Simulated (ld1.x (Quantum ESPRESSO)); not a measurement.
# An ultrasoft potential for Pm, from input to tests, part 2 of 2

Task: generate the file, and judge it by its errors in other configurations, its logarithmic derivatives, its ghosts and its cutoff.

ld1.x (Quantum ESPRESSO) 7.5; PBE, scalar-relativistic. Earlier steps stand in the parts before.

### 3 Testing the new file in other configurations

Input file Pm.test.in:

```
 &input
   title='Pm', zed=61., rel=1, dft='PBE', iswitch=2,
   config='[Xe] 4f5 5d0 6s2 6p0'
 /
 &test
   file_pseudo='Pm.UPF', nconf=8,
   configts(1)='4f5 5s2 5p6 5d0 6s2 6p0',
   configts(2)='4f5 5s2 5p6 5d0 6s1 6p0',
   configts(3)='4f5 5s2 5p6 5d0 6s0 6p0',
   configts(4)='4f4 5s2 5p6 5d0 6s0 6p0',
   configts(5)='4f4 5s2 5p6 5d0 6s2 6p0',
   configts(6)='4f5 5s1 5p6 5d0 6s2 6p0',
   configts(7)='4f4 5s2 5p6 5d1 6s1 6p0',
   configts(8)='4f5 5s2 5p6 5d0 6s1 6p1'
 /
```

Started as:

```console
ld1.x < Pm.test.in > Pm.test.out
```

Pm.test.out, the pseudopotential blocks, each with the warnings that came before it:

```text
     ---------------------- Testing the pseudopotential ----------------------

     Pm
     scalar relativistic calculation

     atomic number is 61.00   valence charge is 15.00
     dft =PBE   lsd =0 sic =0 latt =0  beta=0.20 tr2=1.0E-14
     mesh =1259 r(mesh) = 100.89962 xmin = -7.00 dx = 0.01250

     n l     nl             e AE (Ry)        e PS (Ry)    De AE-PS (Ry)
     4 3     4F   1( 5.00)       -0.15819       -0.15816       -0.00003
     1 0     5S   1( 2.00)       -3.07751       -3.07749       -0.00003
     2 1     5P   1( 6.00)       -1.66629       -1.66626       -0.00002
     3 2     5D   1( 0.00)       -0.13249       -0.13248       -0.00001
     2 0     6S   1( 2.00)       -0.26032       -0.26032       -0.00001
     3 1     6P   1( 0.00)       -0.08965       -0.08965       -0.00000

     eps = 3.1E-15  iter = 11

     Etot =  -20041.139296 Ry,  -10020.569648 Ha, -272673.591103 eV
     Etotps =  -163.074735 Ry,     -81.537368 Ha,   -2218.744803 eV

     Ekin =      34.526706 Ry,      17.263353 Ha,     469.759769 eV
     Encl =    -291.278460 Ry,    -145.639230 Ha,   -3963.045340 eV
     Ehrt =     123.141098 Ry,      61.570549 Ha,    1675.419994 eV
     Ecxc =     -47.721807 Ry,     -23.860904 Ha,    -649.288264 eV
     (Ecc =     -25.500934 Ry,     -12.750467 Ha,    -346.957883 eV)
     Epseu=      18.257728 Ry,       9.128864 Ha,     248.409038 eV

     ---------------------- End of pseudopotential test ----------------------

     ---------------------- Testing the pseudopotential ----------------------

     Pm
     scalar relativistic calculation

     atomic number is 61.00   valence charge is 15.00
     dft =PBE   lsd =0 sic =0 latt =0  beta=0.20 tr2=1.0E-14
     mesh =1259 r(mesh) = 100.89962 xmin = -7.00 dx = 0.01250

     n l     nl             e AE (Ry)        e PS (Ry)    De AE-PS (Ry)
     4 3     4F   1( 5.00)       -0.59916       -0.59888       -0.00028
     1 0     5S   1( 2.00)       -3.52342       -3.52312       -0.00030
     2 1     5P   1( 6.00)       -2.11112       -2.11068       -0.00044
     3 2     5D   1( 0.00)       -0.53395       -0.53370       -0.00025
     2 0     6S   1( 1.00)       -0.61079       -0.61071       -0.00008
     3 1     6P   1( 0.00)       -0.38764       -0.38792        0.00027

     eps = 8.8E-16  iter = 10

     Etot =  -20040.707645 Ry,  -10020.353822 Ha, -272667.718180 eV
     Etotps =  -162.642955 Ry,     -81.321477 Ha,   -2212.870130 eV
     dEtot_ae =       0.431652 Ry
     dEtot_ps =       0.431781 Ry,   Delta E=      -0.000129 Ry

     Ekin =      34.244650 Ry,      17.122325 Ha,     465.922193 eV
     Encl =    -284.623564 Ry,    -142.311782 Ha,   -3872.500872 eV
     Ehrt =     116.771528 Ry,      58.385764 Ha,    1588.757575 eV
     Ecxc =     -47.456341 Ry,     -23.728170 Ha,    -645.676409 eV
     (Ecc =     -25.500934 Ry,     -12.750467 Ha,    -346.957883 eV)
     Epseu=      18.420773 Ry,       9.210386 Ha,     250.627383 eV

     ---------------------- End of pseudopotential test ----------------------

     ---------------------- Testing the pseudopotential ----------------------

     Pm
     scalar relativistic calculation

     atomic number is 61.00   valence charge is 15.00
     dft =PBE   lsd =0 sic =0 latt =0  beta=0.20 tr2=1.0E-14
     mesh =1259 r(mesh) = 100.89962 xmin = -7.00 dx = 0.01250

     n l     nl             e AE (Ry)        e PS (Ry)    De AE-PS (Ry)
     4 3     4F   1( 5.00)       -1.11651       -1.11755        0.00104
     1 0     5S   1( 2.00)       -4.04600       -4.04550       -0.00050
     2 1     5P   1( 6.00)       -2.62929       -2.62832       -0.00097
     3 2     5D   1( 0.00)       -0.99993       -0.99917       -0.00077
     2 0     6S   1( 0.00)       -0.99884       -0.99861       -0.00023
     3 1     6P   1( 0.00)       -0.71435       -0.71514        0.00079

     eps = 6.7E-15  iter = 12

     Etot =  -20039.903542 Ry,  -10019.951771 Ha, -272656.777802 eV
     Etotps =  -161.838731 Ry,     -80.919366 Ha,   -2201.928113 eV
     dEtot_ae =       1.235755 Ry
     dEtot_ps =       1.236004 Ry,   Delta E=      -0.000249 Ry

     Ekin =      33.656569 Ry,      16.828285 Ha,     457.920956 eV
     Encl =    -276.788277 Ry,    -138.394138 Ha,   -3765.896352 eV
     Ehrt =     109.754051 Ry,      54.877026 Ha,    1493.279938 eV
     Ecxc =     -47.173399 Ry,     -23.586700 Ha,    -641.826793 eV
     (Ecc =     -25.500934 Ry,     -12.750467 Ha,    -346.957883 eV)
     Epseu=      18.712324 Ry,       9.356162 Ha,     254.594138 eV

     ---------------------- End of pseudopotential test ----------------------

     Warning: n=4, l=3 expected 0 nodes, found 1
     ---------------------- Testing the pseudopotential ----------------------

     Pm
     scalar relativistic calculation

     atomic number is 61.00   valence charge is 15.00
     dft =PBE   lsd =0 sic =0 latt =0  beta=0.20 tr2=1.0E-14
     mesh =1259 r(mesh) = 100.89962 xmin = -7.00 dx = 0.01250

     n l     nl             e AE (Ry)        e PS (Ry)    De AE-PS (Ry)
     4 3     4F   1( 4.00)       -2.32653       -2.39739        0.07086  !
     1 0     5S   1( 2.00)       -5.09144       -5.12113        0.02969  !
     2 1     5P   1( 6.00)       -3.60435       -3.62651        0.02216  !
     3 2     5D   1( 0.00)       -1.78589       -1.79946        0.01358  !
     2 0     6S   1( 0.00)       -1.59068       -1.60474        0.01406  !
     3 1     6P   1( 0.00)       -1.22427       -1.19123       -0.03304  !

     eps = 3.7E-15  iter =  9

     Etot =  -20038.198647 Ry,  -10019.099323 Ha, -272633.581524 eV
     Etotps =  -160.106429 Ry,     -80.053215 Ha,   -2178.358945 eV
     dEtot_ae =       2.940650 Ry
     dEtot_ps =       2.968306 Ry,   Delta E=      -0.027656 Ry

     Ekin =      31.397246 Ry,      15.698623 Ha,     427.181294 eV
     Encl =    -258.637072 Ry,    -129.318536 Ha,   -3518.936630 eV
     Ehrt =      95.628425 Ry,      47.814213 Ha,    1301.091007 eV
     Ecxc =     -45.653313 Ry,     -22.826656 Ha,    -621.144960 eV
     (Ecc =     -25.500934 Ry,     -12.750467 Ha,    -346.957883 eV)
     Epseu=      17.158284 Ry,       8.579142 Ha,     233.450344 eV

     ---------------------- End of pseudopotential test ----------------------

     ---------------------- Testing the pseudopotential ----------------------

     Pm
     scalar relativistic calculation

     atomic number is 61.00   valence charge is 15.00
     dft =PBE   lsd =0 sic =0 latt =0  beta=0.20 tr2=1.0E-14
     mesh =1259 r(mesh) = 100.89962 xmin = -7.00 dx = 0.01250

     n l     nl             e AE (Ry)        e PS (Ry)    De AE-PS (Ry)
     4 3     4F   1( 4.00)       -1.17081       -1.20844        0.03763  !
     1 0     5S   1( 2.00)       -3.94245       -3.95573        0.01328  !
     2 1     5P   1( 6.00)       -2.46864       -2.47837        0.00973  !
     3 2     5D   1( 0.00)       -0.73773       -0.74137        0.00364
     2 0     6S   1( 2.00)       -0.72188       -0.72431        0.00244
     3 1     6P   1( 0.00)       -0.46059       -0.44453       -0.01606  !

     eps = 4.9E-15  iter = 16

     Etot =  -20040.497911 Ry,  -10020.248956 Ha, -272664.864612 eV
     Etotps =  -162.420001 Ry,     -81.210001 Ha,   -2209.836695 eV
     dEtot_ae =       0.641385 Ry
     dEtot_ps =       0.654734 Ry,   Delta E=      -0.013349 Ry

     Ekin =      33.303762 Ry,      16.651881 Ha,     453.120764 eV
     Encl =    -276.351634 Ry,    -138.175817 Ha,   -3759.955522 eV
     Ehrt =     110.677055 Ry,      55.338528 Ha,    1505.838053 eV
     Ecxc =     -46.443754 Ry,     -23.221877 Ha,    -631.899469 eV
     (Ecc =     -25.500934 Ry,     -12.750467 Ha,    -346.957883 eV)
     Epseu=      16.394569 Ry,       8.197285 Ha,     223.059479 eV

     ---------------------- End of pseudopotential test ----------------------

     ---------------------- Testing the pseudopotential ----------------------

     Pm
     scalar relativistic calculation

     atomic number is 61.00   valence charge is 15.00
     dft =PBE   lsd =0 sic =0 latt =0  beta=0.20 tr2=1.0E-14
     mesh =1259 r(mesh) = 100.89962 xmin = -7.00 dx = 0.01250

     n l     nl             e AE (Ry)        e PS (Ry)    De AE-PS (Ry)
     4 3     4F   1( 5.00)       -0.99941       -1.00971        0.01030  !
     1 0     5S   1( 1.00)       -3.89125       -3.89868        0.00743  !
     2 1     5P   1( 6.00)       -2.43818       -2.44403        0.00585  !
     3 2     5D   1( 0.00)       -0.73548       -0.73657        0.00109
     2 0     6S   1( 2.00)       -0.72133       -0.72144        0.00010
     3 1     6P   1( 0.00)       -0.45932       -0.45812       -0.00120

     eps = 2.7E-15  iter = 15

     Etot =  -20037.668740 Ry,  -10018.834370 Ha, -272626.371777 eV
     Etotps =  -159.599020 Ry,     -79.799510 Ha,   -2171.455289 eV
     dEtot_ae =       3.470556 Ry
     dEtot_ps =       3.475715 Ry,   Delta E=      -0.005159 Ry

     Ekin =      34.331916 Ry,      17.165958 Ha,     467.109508 eV
     Encl =    -278.060137 Ry,    -139.030069 Ha,   -3783.200896 eV
     Ehrt =     111.812296 Ry,      55.906148 Ha,    1521.283791 eV
     Ecxc =     -46.879800 Ry,     -23.439900 Ha,    -637.832177 eV
     (Ecc =     -25.500934 Ry,     -12.750467 Ha,    -346.957883 eV)
     Epseu=      19.196706 Ry,       9.598353 Ha,     261.184485 eV

     ---------------------- End of pseudopotential test ----------------------

     ---------------------- Testing the pseudopotential ----------------------

     Pm
     scalar relativistic calculation

     atomic number is 61.00   valence charge is 15.00
     dft =PBE   lsd =0 sic =0 latt =0  beta=0.20 tr2=1.0E-14
     mesh =1259 r(mesh) = 100.89962 xmin = -7.00 dx = 0.01250

     n l     nl             e AE (Ry)        e PS (Ry)    De AE-PS (Ry)
     4 3     4F   1( 4.00)       -1.00049       -1.03846        0.03798  !
     1 0     5S   1( 2.00)       -3.77413       -3.78657        0.01244  !
     2 1     5P   1( 6.00)       -2.31312       -2.32243        0.00931  !
     3 2     5D   1( 1.00)       -0.62818       -0.63102        0.00285
     2 0     6S   1( 1.00)       -0.65339       -0.65599        0.00260
     3 1     6P   1( 0.00)       -0.41185       -0.39895       -0.01291  !

     eps = 6.9E-15  iter = 15

     Etot =  -20040.492897 Ry,  -10020.246448 Ha, -272664.796387 eV
     Etotps =  -162.415563 Ry,     -81.207782 Ha,   -2209.776312 eV
     dEtot_ae =       0.646400 Ry
     dEtot_ps =       0.659172 Ry,   Delta E=      -0.012772 Ry

     Ekin =      33.331635 Ry,      16.665818 Ha,     453.500003 eV
     Encl =    -279.067575 Ry,    -139.533788 Ha,   -3796.907787 eV
     Ehrt =     112.871604 Ry,      56.435802 Ha,    1535.696412 eV
     Ecxc =     -46.652166 Ry,     -23.326083 Ha,    -634.735052 eV
     (Ecc =     -25.500934 Ry,     -12.750467 Ha,    -346.957883 eV)
     Epseu=      17.100938 Ry,       8.550469 Ha,     232.670112 eV

     ---------------------- End of pseudopotential test ----------------------

     ---------------------- Testing the pseudopotential ----------------------

     Pm
     scalar relativistic calculation

     atomic number is 61.00   valence charge is 15.00
     dft =PBE   lsd =0 sic =0 latt =0  beta=0.20 tr2=1.0E-14
     mesh =1259 r(mesh) = 100.89962 xmin = -7.00 dx = 0.01250

     n l     nl             e AE (Ry)        e PS (Ry)    De AE-PS (Ry)
     4 3     4F   1( 5.00)       -0.24844       -0.25447        0.00603  !
     1 0     5S   1( 2.00)       -3.17138       -3.17126       -0.00011
     2 1     5P   1( 6.00)       -1.75910       -1.75844       -0.00066
     3 2     5D   1( 0.00)       -0.20158       -0.20098       -0.00061
     2 0     6S   1( 1.00)       -0.31078       -0.31076       -0.00003
     3 1     6P   1( 1.00)       -0.13099       -0.13081       -0.00017

     eps = 9.3E-15  iter =  9

     Etot =  -20040.964074 Ry,  -10020.482037 Ha, -272671.207083 eV
     Etotps =  -162.899393 Ry,     -81.449697 Ha,   -2216.359156 eV
     dEtot_ae =       0.175222 Ry
     dEtot_ps =       0.175342 Ry,   Delta E=      -0.000120 Ry

     Ekin =      34.469053 Ry,      17.234526 Ha,     468.975352 eV
     Encl =    -289.868488 Ry,    -144.934244 Ha,   -3943.861697 eV
     Ehrt =     121.802383 Ry,      60.901191 Ha,    1657.205838 eV
     Ecxc =     -47.636992 Ry,     -23.818496 Ha,    -648.134295 eV
     (Ecc =     -25.500934 Ry,     -12.750467 Ha,    -346.957883 eV)
     Epseu=      18.334652 Ry,       9.167326 Ha,     249.455646 eV

     ---------------------- End of pseudopotential test ----------------------
```

Energies count from the reference configuration 4f5 5s2 5p6 5d0 6s2 6p0; the error is all-electron less pseudo. A star marks tests that logged a warning.

| valence configuration | charge | ΔE all-electron (eV) | error AE − PS (meV) |
| --- | --- | --- | --- |
| 4f5 5s2 5p6 5d0 6s1 6p0 | +1 | 5.873 | -1.8 |
| 4f5 5s2 5p6 5d0 6s0 6p0 | +2 | 16.813 | -3.4 |
| 4f4 5s2 5p6 5d0 6s0 6p0 * | +3 | 40.010 | -376 |
| 4f4 5s2 5p6 5d0 6s2 6p0 | +1 | 8.726 | -182 |
| 4f5 5s1 5p6 5d0 6s2 6p0 | +1 | 47.219 | -70 |
| 4f4 5s2 5p6 5d1 6s1 6p0 | +1 | 8.795 | -174 |
| 4f5 5s2 5p6 5d0 6s1 6p1 | 0 | 2.384 | -1.6 |

### 4 Does it scatter like the atom?

Taken from the files of the generation run. The phase is arctan(r·u′/u) with u = r·R, unwrapped, with energies in Ry. A pole is an energy at which the radial function vanishes at the test radius. The pseudo phase is shifted by a multiple of π to meet the all-electron one at the reference energy. Levels narrower than the energy grid can be missing from the poles. The last column is the largest difference on the grid between −1 and +1 Ry.

| channel | radius (bohr) | reference (Ry) | poles AE | poles PS | window around the reference with phases within 0.05 rad (Ry) | largest difference near zero (rad) |
| --- | --- | --- | --- | --- | --- | --- |
| s | 2.99 | -0.26 | -3.01, 2.71 | -3.01, 2.54 | below 3.4 | 0.005 |
| p | 2.99 | -0.09 | -1.47, 3.98 | -1.47, 4.12 | the whole range | 0.005 |
| d | 2.99 | -0.13 | 0.72 | 0.72 | below 2.9 | 0.000 |
| f | 2.99 | -0.16 | -0.11, 3.41 | -0.11, 3.42 | the whole range | 0.009 |

Phases (rad) along the scan:

```
E (Ry)    f AE    f PS    d AE    d PS
 -5.00   1.429   1.429   1.418   1.418
 -4.48   1.422   1.422   1.409   1.409
 -3.96   1.414   1.414   1.397   1.398
 -3.44   1.404   1.405   1.384   1.384
 -2.92   1.393   1.393   1.365   1.366
 -2.40   1.378   1.378   1.341   1.341
 -1.88   1.358   1.359   1.304   1.304
 -1.36   1.331   1.331   1.239   1.239
 -0.84   1.286   1.286   1.088   1.088
 -0.32   1.100   1.101   0.325   0.325
  0.20  -1.870  -1.868  -1.288  -1.288
  0.72  -2.057  -2.052  -1.571  -1.571
  1.24  -2.533  -2.513  -1.691  -1.691
  1.76  -3.856  -3.831  -1.799  -1.799
  2.28  -4.426  -4.421  -1.972  -1.970
  2.80  -4.606  -4.605  -2.477  -2.450
  3.32  -4.699  -4.699  -3.835  -3.767
  3.84  -4.768  -4.768  -4.364  -4.332
  4.36  -4.837  -4.836  -4.529  -4.506
  4.88  -4.934  -4.928  -4.609  -4.588
```

### 5 Cutoff and ghost test in a Bessel basis

A separate test, outside the generator: the pseudo-atom's Hamiltonian at the reference potential is diagonalised in spherical Bessel functions j_l(qr) that vanish at 20 bohr, with q² up to the cutoff.

All-electron valence levels (Ry): 5s -3.0775, 6s -0.2603, 5p -1.6663, 6p -0.0896, 5d -0.1325, 4f -0.1582. The lowest levels of each channel (Ry) by cutoff; the last column sums, over occupied levels, occupation times the distance from the level at 400 Ry. A positive value at high cutoff is not a bound level.

```
cutoff (Ry)     s #1     s #2     p #1     p #2     d #1     f #1  Σ f·Δε (mRy)
          8  -3.0535  -0.2572  -1.6325  -0.0822  -0.1230   0.0901        1499.0
         12  -3.0758  -0.2598  -1.6635  -0.0869  -0.1320   0.0901        1263.2
         21  -3.0774  -0.2603  -1.6661  -0.0895  -0.1325   0.0901        1243.1
         30  -3.0775  -0.2603  -1.6663  -0.0896  -0.1325  -0.1152         215.4
         40  -3.0775  -0.2603  -1.6663  -0.0896  -0.1325  -0.1565           8.9
         50  -3.0775  -0.2603  -1.6663  -0.0896  -0.1325  -0.1575           3.6
         70  -3.0775  -0.2603  -1.6663  -0.0896  -0.1325  -0.1581           0.5
         90  -3.0775  -0.2603  -1.6663  -0.0896  -0.1325  -0.1582           0.3
        400  -3.0775  -0.2603  -1.6663  -0.0896  -0.1325  -0.1582           0.0
```

The sum stays within 10 mRy from 40 Ry and within 1 mRy from 70 Ry. The sum leaves out empty levels, which can need more. Ghost test: no level below the all-electron spectrum of its channel (s, p, d, f tested).

### 6 What came out

This closing draws on all 2 parts.

| quantity | value |
| --- | --- |
| cutoffs for 10 and 1 mRy, occupied levels | 40 Ry and 70 Ry |
| bound ghosts | none found |
| largest test error (AE − PS) | -376 meV, for 4f4 5s2 5p6 5d0 6s0 6p0 (this test logged a warning) |
| largest phase difference near zero energy, channels read | 0.009 rad |
| lowest eigenvalue of the overlap (Bessel basis) | 0.004 (p) |
| density cutoff estimated by the generator | 307 Ry |

What this shows: The overlap operator is nearly singular (0.004). By total energies transferability is poor: the largest error is 376 meV on 40.0 eV, for 4f4 5s2 5p6 5d0 6s0 6p0. It counts as of middling hardness, with 40 Ry needed at the looser tolerance. The slowest occupied level is 4f: taken alone it needs 45 Ry to come within 1 mRy, against 15 Ry for 5s. No bound ghost shows below the valence levels. Near zero energy the phases of the channels with partial waves agree within 0.009 rad.

The calculation behind this took 2.2 s on one thread of Arm Neoverse V2. The machine was shared with other jobs.
